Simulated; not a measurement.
# C2H6O2Si, SMILES O=CC[SiH2]O: energies of removing a hydrogen

With the program through its Python package.

`c2h6o2si.xyz`
```text
11

O    -0.29700    1.81730   -0.74180
C    -0.70270    1.40610    0.32980
C    -0.43170    0.02190    0.80930
Si    0.43480   -1.12200   -0.41050
O     1.68460   -0.49370   -1.19470
H    -1.25580    2.06080    1.04020
H     0.28650    0.13170    1.69550
H    -1.30420   -0.38510    1.17780
H    -0.63280   -1.48500   -1.39550
H     0.77720   -2.37860    0.30140
H     1.50670    0.36950   -1.59090
```

The cells in order, each with its output:

In [1]:
```python
import dft
```

In [2]:
```python
BASIS = 'cc-pVDZ'
XC = 'B3LYP'
DISPERSION = 'd4'
```

In [3]:
```python
def energy(molecule, charge=0, unpaired=0):
    calc = (
        molecule.calculation()
        .basis(gaussian=BASIS)
        .functional(XC, dispersion=DISPERSION)
    )
    if charge:
        calc = calc.charge(charge)
    if unpaired:
        calc = calc.spin('collinear', total=unpaired)
    report = calc.run(threads=1, backend='cpu').report
    if report['published_state_doubts']:
        print('  doubts:', report['published_state_doubts'])
    return report['free_energy_ev']
```

In [4]:
```python
def without(molecule, index):
    rest = dft.Crystal.molecule()
    for i, site in enumerate(molecule.cartesian_sites):
        if i != index:
            rest = rest.atom(site.symbol, site.position_ang)
    return rest
```

In [5]:
```python
molecule = dft.Crystal.molecule_from_extxyz('c2h6o2si.xyz')
```

In [6]:
```python
whole = energy(molecule, 0)
hydrogen = energy(dft.Crystal.molecule().atom('H', (0, 0, 0)), 0, 1)
print(f'E(molecule) = {whole:.5f} eV, E(H) = {hydrogen:.5f} eV')
for index in [5, 7, 9]:
    radical = energy(without(molecule, index), 0, 1)
    print(f'H{index}: homolysis {96.485332 * (radical + hydrogen - whole):.1f} kJ/mol')
    anion = energy(without(molecule, index), -1)
    print(f'H{index}: loss of a proton {96.485332 * (anion - whole):.1f} kJ/mol')
```
```text
E(molecule) = -14144.99684 eV, E(H) = -13.63992 eV
H5: homolysis 394.4 kJ/mol
H5: loss of a proton 1726.7 kJ/mol
H7: homolysis 446.3 kJ/mol
H7: loss of a proton 1602.4 kJ/mol
H9: homolysis 402.0 kJ/mol
H9: loss of a proton 1698.2 kJ/mol
```

Notes:
- Total energies depend on the basis set; only differences at equal settings carry meaning.
- The geometry is a force-field or estimated start, not a minimum of this method, and the basis set is short of its limit. All parts are taken at fixed geometry, without zero-point energy.
- b3lyp holds the VWN-RPA fit, as in Gaussian; the form of ORCA and Turbomole is b3lyp5.
- Anions want diffuse functions, which this basis lacks.
- The whole script took 55 s on 1 thread of Intel(R) Xeon(R) Platinum 8259CL CPU @ 2.50GHz (Skylake/Cascade Lake), with other jobs on the host, peak memory 0.33 GiB.
